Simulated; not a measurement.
# BaTlH: what a guessed cell relaxes into

Program: an electronic-structure code. Level of theory: DFT PBE, scalar-relativistic, plane waves, PAW. These are calculated values, not measurements.

## Step 1: The system as given

Symmetry: P4/mmm, No. 123, tetragonal system. The conventional cell has a = 3.426 Å, b = 3.426 Å, c = 5.585 Å, α = 90.00°, β = 90.00°, γ = 90.00°. Ba (site symmetry 4/mmm) has 2 H at 2.79 Å as nearest neighbours. Around Tl (site symmetry 4/mmm) lie 4 H at 2.42 Å. Around H (site symmetry 4/mmm) lie 4 Tl at 2.42 Å and 2 Ba at 2.79 Å.

Structure file:

```xyz
3
Lattice="3.4258 0.0000 0.0000 0.0000 3.4258 0.0000 0.0000 0.0000 5.5848" Properties=species:S:1:pos:R:3 pbc="T T T"
Ba    0.0000    0.0000    0.0000
Tl    1.7129    1.7129    2.7924
H     0.0000    0.0000    2.7924
```

Recipe of the guess: random cell by space group and Wyckoff sites (P4/mmm, No. 123). Lengths come from tabulated atomic sizes and are only a guess.

## Step 2: A first look at the guess

Contents of input.yaml:

```yaml
crystal:
  lattice:
    - [3.42584956, 0.0, 0.0]
    - [0.0, 3.42584956, 0.0]
    - [0.0, 0.0, 5.58480091]
  atoms:
    - { symbol: Ba, position: [0.0, 0.0, 0.0] }
    - { symbol: Tl, position: [0.5, 0.5, 0.5] }
    - { symbol: H, position: [0.0, 0.0, 0.5] }
basis:
  ecutwfc: 420
kpoints:
  mp_grid: { grid: [6, 6, 4] }
hamiltonian:
  xc: pbe
scf:
  occupations: { method: gaussian, width: 0.1 }
  lower_state_search: "off"
output:
  forces: true
  stress: true
  eigenvalues: true
```

Started as:

```console
$ dft run input.yaml --threads 1 --pin off --max-ram 2048MiB --backend cpu --events-out ev --progress --plain --runs-dir out
```

**Question.** How long does this run take on 1 thread of Arm Neoverse V2, shared host, and how much memory does it need?

About 1.8 s, with a peak of 0.33 GiB.
